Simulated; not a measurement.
# Ge3BiH2: what a guessed cell relaxes into, part 3 of 3

Where does this trial cell of Ge3BiH2 go when cell and atoms are let free?

DFT PBE, scalar-relativistic, plane waves, PAW. The steps go on from the part before.

## Step 7: Summary of results

The summary covers parts 1 to 3. Changes of volume or cell count from the first structure of part 1.

| quantity | value |
| --- | --- |
| symmetry at the end (tolerance 0.05 Å) | space group P4/mmm (No. 123) |
| conventional cell | a = 4.186 Å, b = 4.186 Å, c = 5.771 Å, α = 90.00°, β = 90.00°, γ = 90.00° |
| volume | 16.85 Å³/atom |
| energy over the elements (uncorrected; H, N, O, F and Cl as molecules) | +0.51 eV/atom |
| gap on the mesh | none (metal) |

The space group P4/mmm (No. 123) is kept, and the volume per atom shrinks by 11.9 % from the first guess. With a positive formation energy it can't be a ground state. No finished test with a distortion of lower symmetry is shown, so the end may be a saddle point. Spin-orbit coupling is left out for Bi.

Timing: 4 of the runs behind this (inputs of 6 atoms) took 3.6 to 81 s of wall time each, on one thread of Intel Xeon at 2.6 GHz (Ice Lake). The hosts were shared, so the times are rough. The program was a development build.
